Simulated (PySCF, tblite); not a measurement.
# C2H11BO3Si2: geometry, infrared bands and NMR shifts

What infrared bands and NMR shifts should C2H11BO3Si2 (`CB(C)[SiH2]O[SiH](O)O`) show?

Programs: tblite 0.8.0 and PySCF 2.14.0, with density-fitted response routines of our own. Each step states its level of theory. These are calculated values for one molecule in the gas phase, unless marked as measured. Atoms are numbered from 0 throughout.

## (1) The starting structure

19 atoms, charge 0, multiplicity 1; geometry from: force field or distance geometry start.

Bonds of the start (Å): C0–B1 1.58, B1–C2 1.59, B1–Si3 1.94, Si3–O4 1.73, O4–Si5 1.72, Si5–O6 1.72, Si5–O7 1.73, C0–H8 1.11, C0–H9 1.12, C0–H10 1.11, C2–H11 1.10, C2–H12 1.10, C2–H13 1.11, Si3–H14 1.46, Si3–H15 1.48, Si5–H16 1.47, O6–H17 0.98, O7–H18 0.98.

## (2) Geometry optimisation with GFN2-xTB

What the job is given:

```
{"job": {"kind": "relax", "xc": "GFN2-xTB", "basis": "xTB"}, "charge": 0, "multiplicity": 1}
C     -2.060100     1.606600     0.121900
B     -1.724500     0.064400     0.029200
C     -2.801400    -1.053800     0.370100
Si     0.072300    -0.477200    -0.476300
O      1.192300     0.152900     0.678600
Si     2.751600    -0.326000     0.129800
O      3.178300     0.547300    -1.291900
O      3.908400     0.021400     1.367900
H     -1.402700     2.092800     0.870600
H     -3.130300     1.754900     0.429100
H     -1.909600     2.076000    -0.871500
H     -2.462700    -1.676400     1.216400
H     -2.964800    -1.693300    -0.514000
H     -3.773300    -0.580100     0.636600
H      0.351600     0.047600    -1.812000
H      0.134400    -1.953800    -0.462400
H      2.790500    -1.767600    -0.145400
H      3.079300     1.491500    -1.036600
H      4.761000    -0.318200     1.012100
```

Run with:

```bash
$ OMP_NUM_THREADS=1 python probes_run.py task.json out
```

This one command runs all jobs of the session in turn.

The program printed:

```text
step      E/eV     max force
  0    -732.54618    3.163
  1    -732.96183    2.157
  2    -733.22962    1.520
  3    -733.27464    0.610
  4    -733.30422    0.450
  5    -733.32610    0.627
  6    -733.36127    0.552
  7    -733.38812    0.349
  8    -733.41608    0.333
  9    -733.44335    0.511
 10    -733.46694    0.540
 11    -733.48710    0.379
 12    -733.50225    0.336
 13    -733.51400    0.295
 14    -733.52726    0.376
 15    -733.54035    0.266
 16    -733.55319    0.310
 17    -733.56914    0.341
 18    -733.58418    0.416
 19    -733.59507    0.295
 20    -733.60165    0.181
 21    -733.60556    0.172
 22    -733.60926    0.224
 23    -733.61327    0.230
 24    -733.61718    0.190
 25    -733.62135    0.165
 26    -733.62555    0.195
 27    -733.62831    0.187
 28    -733.63136    0.115
 29    -733.63403    0.117
 30    -733.63691    0.175
 31    -733.64063    0.177
 32    -733.64542    0.191
 33    -733.65097    0.191
 34    -733.65494    0.264
 35    -733.65853    0.173
 36    -733.66012    0.108
 37    -733.66207    0.094
 38    -733.66394    0.169
 39    -733.66862    0.295
 40    -733.67352    0.314
 41    -733.67775    0.201
 42    -733.68062    0.153
 43    -733.68367    0.252
 44    -733.68792    0.311
 45    -733.69399    0.328
 46    -733.70193    0.475
 47    -733.70620    0.166
 48    -733.71112    0.232
 49    -733.71286    1.168
 50    -733.72872    0.221
 51    -733.73591    0.196
 52    -733.72136    1.483
 53    -733.74783    0.142
 54    -733.75226    0.155
 55    -733.74953    1.020
 56    -733.76057    0.168
 57    -733.76317    0.186
 58    -733.76930    0.347
 59    -733.77147    0.165
 60    -733.77422    0.118
 61    -733.77784    0.109
 62    -733.78249    0.109
 63    -733.78480    0.110
 64    -733.78702    0.183
 65    -733.78913    0.120
 66    -733.79148    0.216
 67    -733.79402    0.081
 68    -733.79592    0.092
 69    -733.79727    0.086
 70    -733.79862    0.069
 71    -733.80084    0.084
 72    -733.80257    0.085
 73    -733.80393    0.080
 74    -733.80510    0.135
 75    -733.80684    0.137
 76    -733.80890    0.175
 77    -733.81064    0.115
 78    -733.81186    0.109
 79    -733.81274    0.050
 80    -733.81335    0.118
 81    -733.81416    0.049
 82    -733.81505    0.063
 83    -733.81592    0.061
 84    -733.81675    0.066
 85    -733.81780    0.113
 86    -733.81890    0.121
 87    -733.82002    0.099
 88    -733.82102    0.128
 89    -733.82208    0.098
 90    -733.82302    0.126
 91    -733.82438    0.125
 92    -733.82616    0.100
 93    -733.82757    0.115
 94    -733.82883    0.132
 95    -733.82909    0.184
 96    -733.83066    0.085
 97    -733.83160    0.085
 98    -733.83400    0.073
 99    -733.83570    0.126
100    -733.83763    0.206
101    -733.83888    0.146
102    -733.84130    0.111
103    -733.84551    0.177
104    -733.85019    0.214
105    -733.85295    0.194
106    -733.85649    0.153
107    -733.85892    0.189
108    -733.86215    0.133
109    -733.86560    0.152
110    -733.86934    0.125
111    -733.87148    0.141
112    -733.87296    0.133
113    -733.87432    0.124
114    -733.87571    0.096
115    -733.87714    0.080
116    -733.87897    0.089
117    -733.88029    0.086
118    -733.88161    0.077
119    -733.88259    0.056
120    -733.88337    0.051
121    -733.88407    0.059
122    -733.88478    0.055
123    -733.88547    0.053
124    -733.88614    0.061
125    -733.88683    0.059
126    -733.88747    0.055
127    -733.88801    0.042
128    -733.88834    0.029
129    -733.88849    0.024
130    -733.88856    0.015
131    -733.88862    0.014
132    -733.88867    0.016
133    -733.88872    0.017
134    -733.88878    0.016
135    -733.88883    0.016
136    -733.88889    0.019
137    -733.88895    0.018
138    -733.88899    0.014
139    -733.88903    0.013
140    -733.88906    0.014
141    -733.88910    0.018
142    -733.88914    0.023
143    -733.88919    0.022
144    -733.88927    0.023
145    -733.88936    0.027
146    -733.88947    0.032
147    -733.88959    0.030
148    -733.88969    0.022
149    -733.88978    0.021
150    -733.88987    0.035
151    -733.88997    0.026
152    -733.89010    0.026
153    -733.89021    0.023
154    -733.89033    0.023
155    -733.89043    0.025
156    -733.89054    0.023
157    -733.89064    0.021
158    -733.89075    0.025
159    -733.89086    0.029
160    -733.89095    0.021
161    -733.89102    0.021
162    -733.89109    0.020
163    -733.89116    0.028
164    -733.89122    0.033
165    -733.89128    0.031
166    -733.89135    0.028
167    -733.89142    0.023
168    -733.89149    0.029
169    -733.89157    0.024
170    -733.89165    0.028
171    -733.89174    0.023
172    -733.89186    0.028
173    -733.89198    0.034
174    -733.89210    0.030
175    -733.89221    0.024
176    -733.89229    0.016
177    -733.89234    0.015
178    -733.89238    0.021
179    -733.89242    0.019
180    -733.89247    0.018
181    -733.89253    0.015
182    -733.89257    0.019
183    -733.89263    0.023
184    -733.89269    0.022
185    -733.89276    0.019
186    -733.89282    0.023
187    -733.89287    0.021
188    -733.89293    0.024
189    -733.89299    0.019
190    -733.89301    0.012
191    -733.89303    0.009
```

Step by step: (not every step is listed)

```
step  energy from step 0 (eV)  largest force (eV/Å)
   0                   0.0000                3.1634
   1                  -0.4156                2.1574
   2                  -0.6834                1.5197
   3                  -0.7285                0.6102
   4                  -0.7580                0.4503
   5                  -0.7799                0.6273
   6                  -0.8151                0.5523
   7                  -0.8419                0.3494
   8                  -0.8699                0.3328
  25                  -1.0752                0.1651
  42                  -1.1344                0.1531
  59                  -1.2253                0.1649
  76                  -1.2627                0.1745
  93                  -1.2814                0.1153
 110                  -1.3232                0.1253
 127                  -1.3418                0.0424
 144                  -1.3431                0.0233
 161                  -1.3448                0.0212
 178                  -1.3462                0.0209
 186                  -1.3466                0.0233
 187                  -1.3467                0.0211
 188                  -1.3467                0.0240
 189                  -1.3468                0.0191
 190                  -1.3468                0.0124
 191                  -1.3468                0.0093
```

Close pairs (by a distance rule), those that changed most:

| bond | before (Å) | after (Å) | change (Å) |
| --- | --- | --- | --- |
| O4–Si5 | 1.721 | 1.605 | -0.116 |
| Si5–O7 | 1.730 | 1.625 | -0.105 |
| Si5–O6 | 1.722 | 1.628 | -0.094 |
| Si3–O4 | 1.728 | 1.646 | -0.082 |
| C0–H9 | 1.123 | 1.089 | -0.034 |
| O6–H17 | 0.983 | 0.952 | -0.032 |
| O7–H18 | 0.984 | 0.953 | -0.031 |
| C2–H13 | 1.114 | 1.089 | -0.025 |

The next job starts from the end point, and lists it.

## (3) Vibrational analysis with GFN2-xTB

What the job is given:

```
{"job": {"kind": "ir", "xc": "GFN2-xTB", "basis": "xTB"}, "charge": 0, "multiplicity": 1}
C     -1.158808     1.326122     0.571134
B     -1.500510    -0.108937     0.028064
C     -2.834291    -0.815994     0.483422
Si    -0.227539    -1.034799    -1.149487
O      1.269398    -0.358469    -1.049901
Si     2.546013    -0.059379    -0.124639
O      3.309791     1.287103    -0.628287
O      2.051833     0.238900     1.394326
H     -0.203589     1.287236     1.096376
H     -1.896295     1.765673     1.241095
H     -0.996529     2.025323    -0.250240
H     -2.599485    -1.411669     1.368419
H     -3.237706    -1.513938    -0.248045
H     -3.628790    -0.132399     0.777913
H     -0.444170    -0.936403    -2.607491
H     -0.009898    -2.471960    -0.881667
H      3.428115    -1.214516    -0.173176
H      3.491256     1.396920    -1.555908
H      2.631402     0.740437     1.960418
```

The program printed:

```text
mode    cm-1     km/mol
  1      12.3      0.89
  2      16.6      0.82
  3      58.9      0.79
  4      77.2      3.61
  5      79.2      2.12
  6     100.8      0.31
  7     124.6      4.84
  8     196.4      8.88
  9     202.5     50.77
 10     229.0     15.32
 11     264.0     22.52
 12     292.9     22.07
 13     308.6     36.49
 14     311.9    106.91
 15     341.4     80.14
 16     450.4     33.86
 17     525.4     24.46
 18     588.4     25.79
 19     649.6     42.04
 20     664.5      5.39
 21     712.3    101.67
 22     719.0    283.69
 23     764.9    244.78
 24     807.7    207.18
 25     823.7    101.20
 26     825.8    103.19
 27     829.9    208.71
 28     849.2     58.35
 29     884.0      4.86
 30     892.2    219.46
 31     929.4    285.38
 32    1076.0    622.10
 33    1112.4     90.17
 34    1129.3    182.76
 35    1375.8     50.65
 36    1384.2      9.99
 37    1473.5      2.65
 38    1479.1      4.96
 39    1484.5      6.76
 40    1500.8      1.04
 41    2109.0    509.08
 42    2142.2    224.61
 43    2327.9    293.94
 44    2978.6     15.04
 45    2989.5     19.69
 46    3009.4     20.79
 47    3014.7      0.29
 48    3018.1     88.68
 49    3023.9     22.42
 50    3692.5     24.33
 51    3713.1     29.16
```

The strongest bands and the atoms that carry them (share of the mass-weighted mode):

```csv
cm⁻¹,km/mol,atoms
719,283.7,"H16 66 %, H14 13 %"
765,244.8,"H14 30 %, H15 24 %, H16 16 %, Si3 13 %"
892,219.5,"O6 31 %, Si5 25 %, H18 21 %"
929,285.4,"Si5 43 %, O7 30 %, O6 13 %, H17 12 %"
1076,622.1,"O4 69 %, Si5 18 %"
2109,509.1,"H15 62 %, H14 34 %"
2142,224.6,"H14 63 %, H15 35 %"
2328,293.9,H16 97 %
```

## (4) Nuclear shieldings: PBE0/pcSseg-1

Same as in step 3 but for these lines:

```diff
@@ -1,2 +1,2 @@
-{"job": {"kind": "ir", "xc": "GFN2-xTB", "basis": "xTB"}, "charge": 0, "multiplicity": 1}
+{"job": {"kind": "nmr", "xc": "PBE0", "basis": "pcSseg-1"}, "charge": 0, "multiplicity": 1}
 C     -1.158808     1.326122     0.571134
```

Method: GIAO PBE0/pcSseg-1 NMR shielding, non-relativistic, gas phase.

The program printed:

```text
coarse grid: 16584 points
cycle   1  E = -911.4947418648  dE =  9.133e-01  |g| = 1.221e+00  |ddm| = 3.882e+00
cycle   2  E = -911.2072685108  dE =  2.875e-01  |g| = 1.744e+00  |ddm| = 2.310e+00
cycle   3  E = -911.7605809727  dE = -5.533e-01  |g| = 1.296e-01  |ddm| = 1.594e+00
cycle   4  E = -911.7632235862  dE = -2.643e-03  |g| = 6.350e-02  |ddm| = 1.508e-01
cycle   5  E = -911.7639828970  dE = -7.593e-04  |g| = 1.551e-02  |ddm| = 5.673e-02
cycle   6  E = -911.7640232484  dE = -4.035e-05  |g| = 4.165e-03  |ddm| = 1.307e-02
cycle   7  E = -911.7640271065  dE = -3.858e-06  |g| = 3.435e-04  |ddm| = 3.773e-03
final grid: 150192 points
cycle   8  E = -911.8365071722  dE = -2.838e-05  |g| = 1.123e-02  |ddm| = 2.198e-02
cycle   9  E = -911.8364884653  dE =  1.871e-05  |g| = 1.509e-02  |ddm| = 1.976e-02
cycle  10  E = -911.8365320736  dE = -4.361e-05  |g| = 1.228e-03  |ddm| = 1.176e-02
cycle  11  E = -911.8365323719  dE = -2.983e-07  |g| = 1.834e-04  |ddm| = 1.069e-03
cycle  12  E = -911.8365323763  dE = -4.366e-09  |g| = 1.020e-04  |ddm| = 1.786e-04
cycle  13  E = -911.8365323780  dE = -1.768e-09  |g| = 1.840e-05  |ddm| = 8.130e-05
cycle  14  E = -911.8365323781  dE = -6.958e-11  |g| = 2.476e-06  |ddm| = 2.038e-05
converged SCF energy = -911.8365323781

GIAO shielding tensors (ppm)
atom      isotropic    diamagn.    paramagn.     s11        s22        s33       span
  0 C      161.695     256.160     -94.465    130.307    175.715    179.063     48.757
  1 B       -9.118     197.647    -206.765    -79.852    -75.290    127.788    207.640
  2 C      164.908     252.766     -87.858    135.837    173.658    185.228     49.391
  3 Si     384.642     881.162    -496.520    296.689    374.310    482.927    186.238
  4 O      287.360     401.901    -114.540    248.267    289.641    324.172     75.905
  5 Si     410.355     881.132    -470.778    393.265    417.422    420.376     27.111
  6 O      275.082     387.518    -112.435    247.334    262.125    315.788     68.454
  7 O      282.825     391.168    -108.343    264.596    266.295    317.585     52.988
  8 H       29.053      34.524      -5.471     22.804     27.852     36.502     13.698
  9 H       30.046      32.315      -2.269     26.854     28.974     34.310      7.456
 10 H       30.083      33.207      -3.124     25.619     30.227     34.404      8.785
 11 H       30.875      30.725       0.150     27.454     29.102     36.067      8.613
 12 H       30.091      30.077       0.014     26.323     29.515     34.433      8.110
 13 H       30.131      30.178      -0.047     26.442     29.409     34.540      8.098
 14 H       26.270      29.407      -3.137     22.313     25.455     31.041      8.728
 15 H       26.184      29.920      -3.737     22.116     25.509     30.926      8.810
 16 H       27.072      28.460      -1.388     23.357     24.334     33.527     10.170
 17 H       29.674      30.994      -1.320     21.975     24.076     42.970     20.995
 18 H       29.852      30.415      -0.562     21.931     24.102     43.525     21.594
```

Wall time 73 s (1 thread of Arm Neoverse N1, shared host); peak memory 0.85 GiB.

Shifts follow as δ = σ(reference) − σ, with reference shieldings (ppm) from runs at the same level and on the same kind of geometry: 1H TMS 31.72, 13C TMS 186.9, 29Si TMS 349.2, 17O H2O 336.1, 11B BF3·OEt2 100.1. The references are single molecules in the gas phase, so shifts against H2O, NH3, PH3, H3PO4 or CFCl3 are not on the usual liquid scales and can be off by tens of ppm. Atoms listed in one row are averaged.

```csv
atoms,environment,σ (ppm),δ (ppm),δ scaled to CDCl3
"C0, C2",methyl carbon bonded to B,163.3,23.6,21.1
"H14, H15","hydrogen on a silicon bonded to B, O",26.23,5.49,–
H16,hydrogen on a silicon bonded to 3 O,27.07,4.64,–
"H17, H18",hydrogen on an oxygen bonded to Si,29.76,1.95,–
"H8, H9, H10, H11, H12, H13",hydrogen on a methyl carbon bonded to B,30.05,1.67,1.68
B1,"boron bonded to 2 C, Si",-9.1,109.2,–
Si3,"silicon bonded to B, O, 2 H",384.6,-35.5,–
Si5,"silicon bonded to 3 O, H",410.4,-61.2,–
"O6, O7","oxygen bonded to Si, H",279.0,57.1,–
O4,oxygen bonded to 2 Si,287.4,48.7,–
```

The scaled column applies a straight-line fit of computed shieldings to shifts measured in CDCl3 (root-mean-square error 0.16 ppm for H, 1.9 ppm for C).

Charges from the same density, by scheme (e):

```
 atoms  Mulliken    IAO  Hirshfeld  ESP fit
C0, C2     -0.51  -0.56      -0.19    -0.68
    B1      0.04   0.07       0.14     0.60
   Si3      0.79   0.85       0.33     0.27
    O4     -0.74  -0.89      -0.31    -0.44
   Si5      1.15   1.49       0.50     0.95
O6, O7     -0.56  -0.80      -0.31    -0.74
```

Mayer bond orders: C0–B1 1.07, B1–C2 1.05, B1–Si3 0.91, Si3–O4 0.86, O4–Si5 0.99, Si5–O6 1.05, Si5–O7 1.01.

## (5) Results

| quantity | value |
| --- | --- |
| strongest single infrared mode (GFN2-xTB) | 1076 cm⁻¹, 622 km/mol |
| zero-point energy (GFN2-xTB) | 83.7 kcal/mol |
| 13C shifts against TMS (PBE0/pcSseg-1, means over atoms taken as alike) | 23.6 ppm |
| 1H shifts against TMS (PBE0/pcSseg-1, means over atoms taken as alike) | 5.49, 4.64, 1.95, 1.67 ppm |
| 11B shifts against BF3·OEt2 (PBE0/pcSseg-1) | 109.2 ppm |
| 29Si shifts against TMS (PBE0/pcSseg-1) | -35.5, -61.2 ppm |
| 17O shifts against H2O (PBE0/pcSseg-1, means over atoms taken as alike) | 57.1, 48.7 ppm |

Over 191 steps the energy fell by 1.347 eV; of the close pairs, O4–Si5 changed most, 1.721 to 1.605 Å. No mode is imaginary among the 51: a minimum at this level. The strongest single mode, at 1076 cm⁻¹, moves mainly O4. Unscaled tight-binding wavenumbers are off by several per cent, some by more. Its intensities can rank the bands wrongly. At PBE0/pcSseg-1: The widest tensor belongs to B1: span 208 ppm, with a paramagnetic part of -207 ppm.
